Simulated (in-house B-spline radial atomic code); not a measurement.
# Md⁵⁴⁺: symmetry-violating constants of one valence electron

How strongly does Md⁵⁴⁺ (core [Kr] 4d10) respond to a weak charge, an electron EDM and a larger nucleus? Each constant is a sum over states, at Dirac-Hartree-Fock, with RPA, and on Brueckner orbitals.

Program: an in-house B-spline radial atomic code, version 1. Level of theory: Dirac-Hartree-Fock, RPA and Brueckner orbitals, sums over states, B-spline basis. These are calculated values, not measurements, unless marked.

**1. What is computed**

```
element     : mendelevium (Z = 101)
charge      : +54
closed core : [Kr] 4d10
nucleus     : mass number 258, rms radius 5.892 fm
```

**2. The run and its levels**

Settings of the run, as the program recorded them:

```ini
basis_form = 2
Z = 101
core_configuration = [Kr] 4d10
rms_radius = 5.892056891708521
mass_number = 258
speed_of_light = 137.035999084
box_radius = 1.273
lmax = 6
intervals = 53
virtual_cutoff = 20402.0
```

Command:

```
$ python run_mb.py task.json out
```

The program writes no log. Results of the run, from its result record (rounded, main fields):

```text
status: converged
levels_used [hartree]:
  5s1/2: [-91.08949, -91.1925]
  6s1/2: [-58.17212, -58.21014]
  7s1/2: [-35.08953, -35.12131]
  5p1/2: [-87.70828, -87.81007]
  6p1/2: [-56.32278, -56.36184]
  7p1/2: [-33.68871, -33.72248]
  5p3/2: [-80.68395, -80.75804]
  6p3/2: [-52.35891, -52.39255]
  7p3/2: [-29.29284, -29.32578]
  5d3/2: [-75.58089, -75.66118]
  6d3/2: [-49.48527, -49.52277]
  7d3/2: [-27.22069, -27.25819]
  5d5/2: [-74.21529, -74.28993]
  6d5/2: [-48.64364, -48.67927]
  7d5/2: [-26.20383, -26.23988]
lowest_core_excitation [hartree]: 12.0999
```

It took 13 s on 1 thread of AMD EPYC 9R45 (Zen 5), shared host; peak memory 0.25 GiB.

States that the finite box pushes up (7d3/2, 7d5/2, 7p1/2, 7p3/2, 7s1/2) are left out of the tables; the next lower states can be squeezed a little too.

Valence levels (eV):

```csv
state,DHF,Brueckner,shift
5s1/2,-2478.67,-2481.47,-2.80
6s1/2,-1582.94,-1583.98,-1.03
5p1/2,-2386.66,-2389.43,-2.77
6p1/2,-1532.62,-1533.68,-1.06
5p3/2,-2195.52,-2197.54,-2.02
6p3/2,-1424.76,-1425.67,-0.915
5d3/2,-2056.66,-2058.85,-2.18
6d3/2,-1346.56,-1347.58,-1.02
5d5/2,-2019.50,-2021.53,-2.03
```

**3. Parity-violating amplitudes**

The record's fields for this part:

```text
pnc:
  - ["6s1/2", "5s1/2", 0.05756, 0.052119, 0.052067]
  - ["5d3/2", "5s1/2", 0.51818, 0.4718, 0.47295]
  - ["6p1/2", "5p1/2", 0.060472, 0.056673, 0.056892]
  - ["5p3/2", "5p1/2", 0.56436, 0.51718, 0.51824]
  - ["7s1/2", "5s1/2", 0.047194, 0.04307, 0.043079]
```

Size of E1 per unit weak charge (10⁻¹¹ e bohr):

```csv
pair of states,DHF,RPA,Brueckner + RPA
6s1/2 – 5s1/2,0.05756,0.05212,0.05207
5d3/2 – 5s1/2,0.5182,0.4718,0.4729
6p1/2 – 5p1/2,0.06047,0.05667,0.05689
5p3/2 – 5p1/2,0.5644,0.5172,0.5182
```

**4. Electron EDM and scalar-pseudoscalar coupling**

From the result record:

```text
edm:
  - ["5s1/2", 901.34, 817.03, 818.96, -6.8159, -6.1805, -6.1952]
  - ["6s1/2", 1367.6, 1342.4, 1344.7, -10.349, -10.16, -10.178]
  - ["5p1/2", -938.54, -857.38, -859.21, 7.0977, 6.4864, 6.5002]
  - ["6p1/2", -1400.6, -1377.9, -1380.3, 10.599, 10.43, 10.448]
```

Enhancement factor of the electron EDM:

```csv
state,DHF,RPA,Brueckner + RPA
5s1/2,901.3,817.0,819.0
6s1/2,1368,1342,1345
5p1/2,-938.5,-857.4,-859.2
6p1/2,-1401,-1378,-1380
```

**5. Field shifts**

From the result record:

```text
field_shift [state, GHz/fm^2 (three levels)]:
  - ["5s1/2", 13248.0, 13058.0, 13101.0]
  - ["6s1/2", 7090.3, 6963.8, 6973.9]
  - ["5p1/2", 2241.6, 1631.8, 1638.6]
  - ["6p1/2", 1227.9, 894.38, 896.1]
  - ["5p3/2", 0.034966, -428.95, -431.08]
  - ["6p3/2", 0.020928, -251.53, -252.09]
  - ["5d3/2", 0.00054383, -404.32, -405.77]
  - ["6d3/2", 0.00035045, -244.82, -245.11]
  - ["5d5/2", 1.5857e-08, -369.52, -370.62]
  - ["6d5/2", 1.0213e-08, -227.31, -227.47]
```

Field-shift constants (GHz/fm²):

```csv
state,DHF,RPA,Brueckner + RPA
5s1/2,13248,13058,13101
6s1/2,7090,6964,6974
5p1/2,2242,1632,1639
6p1/2,1228,894.4,896.1
5p3/2,0.03497,-428.9,-431.1
6p3/2,0.02093,-251.5,-252.1
5d3/2,0.0005438,-404.3,-405.8
6d3/2,0.0003504,-244.8,-245.1
```

**6. Summary of results**

| quantity | value |
| --- | --- |
| E1 (6s1/2 – 5s1/2) per unit weak charge | 0.05207 × 10⁻¹¹ e bohr |
| EDM enhancement, 5s1/2 | 819.0 |
| atomic EDM per C_SP and nucleon, 5s1/2 | -6.195 × 10⁻²⁰ e cm |
| field shift, 5s1/2 | 13101 GHz/fm² |

What this shows: The 6s1/2 – 5s1/2 amplitude changes by -9.5 % from DHF to RPA and by -0.100 % more on Brueckner orbitals. The EDM enhancement of 5s1/2 is 819, so in that state the EDM exceeds the electron's own. These effects come from s and p1/2 electrons at the nucleus and grow steeply with Z. 5p3/2 has no density at the nucleus, so its DHF field shift is near zero; the RPA value, -429 GHz/fm², comes from the core's response and has the opposite sign to that of the s states. Breit, QED, the neutron skin and higher orders are left out.
